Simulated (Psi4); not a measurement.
# CaI (SMILES [Ca][I]) at UM06-L/def2-SVP (core potential, sweep point 1)

Aim: the energy change on altering one bond length of CaI at UM06-L/def2-SVP (core potential, sweep point 1), from 2 runs. 

The calculation is run with Psi4 1.11.

6 further runs of the same task are left out: 6 that didn't finish.

### Step 1. Starting point

CaI: 2 atoms, total charge 0, spin state doublet. SMILES: `[Ca][I]`. The shape is that of a PBE0-D4/def2-TZVP optimisation.

Bond lengths: Ca1–I2 2.825 Å.

### Step 2. A single-point energy at UM06-L/def2-SVP (core potential, sweep point 1)

Contents of calc.dat:

```
memory 1600 MB

molecule mol {
  0 2
  Ca     0.00000000     0.00000000     0.09671618
  I      0.00000000     0.00000000     5.43489013
  units au
  symmetry c1
}

set globals {
  basis def2-SVP
  reference uks
  puream true
  scf_type pk
  dft_radial_points 99
  dft_spherical_points 590
  maxiter 150
  level_shift 0.3
  level_shift_cutoff 1e-09
  d_convergence 1e-06
}

energy_value = energy("m06-l")
```

Run with:

```sh
$ psi4 -i calc.dat -o calc.out -n 1
```

calc.out (excerpt; [...] marks lines left out):

```text
[...]
    !!!  WARNING: ECP capability is in beta. Please check occupations closely.  !!!
[...]
  Running in c1 symmetry.
[...]
  Nuclear repulsion =   93.664988193200401
[...]
  Multiplicity = 2
[...]
  Nalpha       = 23
  Nbeta        = 22
[...]
    Number of basis functions: 50
[...]
   @UKS iter   1:  -975.11532081225357   -2.69807e+00   1.24954e-02 DIIS/ADIIS/SHIFT
[...]
   @UKS iter  39:  -975.39674351193150   -2.74099e-09   9.20879e-07 DIIS/SHIFT
[...]
   @S^2 Observed:                7.526877236E-01
[...]
    Orbital Energies [Eh]
    ---------------------
    Alpha Occupied:
       1A   -144.971555     2A    -15.367493     3A    -12.448303
       4A    -12.448303     5A    -12.446830     6A     -6.718494
       7A     -4.749180     8A     -4.746958     9A     -4.746958
      10A     -1.822515    11A     -1.821461    12A     -1.821461
      13A     -1.819373    14A     -1.819373    15A     -1.790046
      16A     -1.065482    17A     -1.065482    18A     -1.059990
      19A     -0.597864    20A     -0.246122    21A     -0.216243
      22A     -0.216243    23A     -0.135718
    Alpha Virtual:
      24A      0.242925    25A      0.242971    26A      0.242976
[...]
  @UKS Final Energy:  -975.39674351193150
   => Energetics <=
    Nuclear Repulsion Energy =             93.6649881932004007
    One-Electron Energy =               -1633.0407503222022569
    Two-Electron Energy =                 622.4932259242644932
    DFT Exchange-Correlation Energy =     -58.5142073071940132
    Empirical Dispersion Energy =           0.0000000000000000
    VV10 Nonlocal Energy =                  0.0000000000000000
    Total Energy =                       -975.3967435119315041
[...]
 Multipole Moments:
 ------------------------------------------------------------------------------------
     Multipole            Electronic (a.u.)      Nuclear  (a.u.)        Total (a.u.)
 ------------------------------------------------------------------------------------
 L = 1.  Multiply by 2.5417464519 to convert [e a0] to [Debye]
 Dipole X            :         -0.0000202            0.0000000           -0.0000202
 Dipole Y            :         -0.0000180            0.0000000           -0.0000180
 Dipole Z            :         47.4815923          -49.2342901           -1.7526978
 Magnitude           :                                                    1.7526978
[...]
```

Wall time 19 s (1 thread of Intel Xeon at 2.70GHz, shared host); peak memory 0.54 GiB.

### Step 3. The distorted shape

Contents of input.inp:

```
memory 1600 mb

molecule mol {
  0 2
  Ca     0.00000000     0.00000000    -2.57244638
  I      0.00000000     0.00000000     5.43489013
  units au
  symmetry c1
}

set {
  reference            uks
  puream               true
  scf_type             pk
  dft_radial_points    99
  dft_spherical_points 590
  maxiter              100
}

energy_value = energy("m06-l/def2-SVP")
```

Run with:

```sh
$ psi4 input.inp input.out -n 1
```

input.out (excerpt; [...] marks lines left out):

```text
[...]
    !!!  WARNING: ECP capability is in beta. Please check occupations closely.  !!!
[...]
  Running in c1 symmetry.
[...]
  Nuclear repulsion =   62.442736030335759
[...]
  Multiplicity = 2
[...]
  Nalpha       = 23
  Nbeta        = 22
[...]
    Number of basis functions: 50
[...]
   @UKS iter   1:  -975.02177900840252   -2.81975e+00   1.25543e-02 ADIIS/DIIS
[...]
   @UKS iter  52:  -975.33682808790627   -9.86381e-08   6.64520e-07 DIIS
[...]
   @S^2 Observed:                7.723908412E-01
[...]
    Orbital Energies [Eh]
    ---------------------
    Alpha Occupied:
       1A   -145.050175     2A    -15.445279     3A    -12.525862
       4A    -12.525861     5A    -12.525553     6A     -6.680860
       7A     -4.715878     8A     -4.706860     9A     -4.706860
      10A     -1.856854    11A     -1.787414    12A     -1.784968
      13A     -1.784968    14A     -1.777610    15A     -1.777607
      16A     -1.129899    17A     -1.129898    18A     -1.125246
      19A     -0.552902    20A     -0.199692    21A     -0.173100
      22A     -0.169057    23A     -0.169057
    Alpha Virtual:
      24A     -0.105832    25A     -0.105830    26A     -0.102200
[...]
  @UKS Final Energy:  -975.33682808790627
   => Energetics <=
    Nuclear Repulsion Energy =             62.4427360303357588
    One-Electron Energy =               -1570.2739366984746994
    Two-Electron Energy =                 590.9155973431215898
    DFT Exchange-Correlation Energy =     -58.4212247628888264
    Empirical Dispersion Energy =           0.0000000000000000
    VV10 Nonlocal Energy =                  0.0000000000000000
    Total Energy =                       -975.3368280879062695
[...]
 Multipole Moments:
 ------------------------------------------------------------------------------------
     Multipole            Electronic (a.u.)      Nuclear  (a.u.)        Total (a.u.)
 ------------------------------------------------------------------------------------
 L = 1.  Multiply by 2.5417464519 to convert [e a0] to [Debye]
 Dipole X            :          0.0000324            0.0000000            0.0000324
 Dipole Y            :         -0.0000306            0.0000000           -0.0000306
 Dipole Z            :         70.0474260          -73.8521323           -3.8047063
 Magnitude           :                                                    3.8047063
[...]
```

Run time: 24 s. Hardware: 1 thread of Intel Xeon at 2.70GHz, shared host; peak memory 0.52 GiB.

### Step 4. Results

At UM06-L/def2-SVP (core potential, sweep point 1):

| quantity | value |
| --- | --- |
| first shape: total energy | -975.39674 Eh |
| first shape: dipole moment | 4.45 D |
| first shape: HOMO energy (highest over α and β) | -3.69 eV |
| first shape: ⟨S²⟩ | 0.753 |
| distorted shape: total energy | -975.33683 Eh |
| distorted shape: dipole moment | 9.67 D |
| distorted shape: HOMO energy (highest over α and β) | -4.50 eV |
| distorted shape: LUMO energy (lowest over α and β) | -4.11 eV |
| distorted shape: ⟨S²⟩ | 0.772 |
| energy change with the Ca1–I2 bond stretched from 2.825 to 4.237 Å | 1.630 eV |

**Reading.** With the Ca1–I2 bond stretched from 2.825 to 4.237 Å the energy rises by 1.63 eV (38 kcal/mol). The first shape isn't relaxed at this level, so the change isn't measured from a minimum.
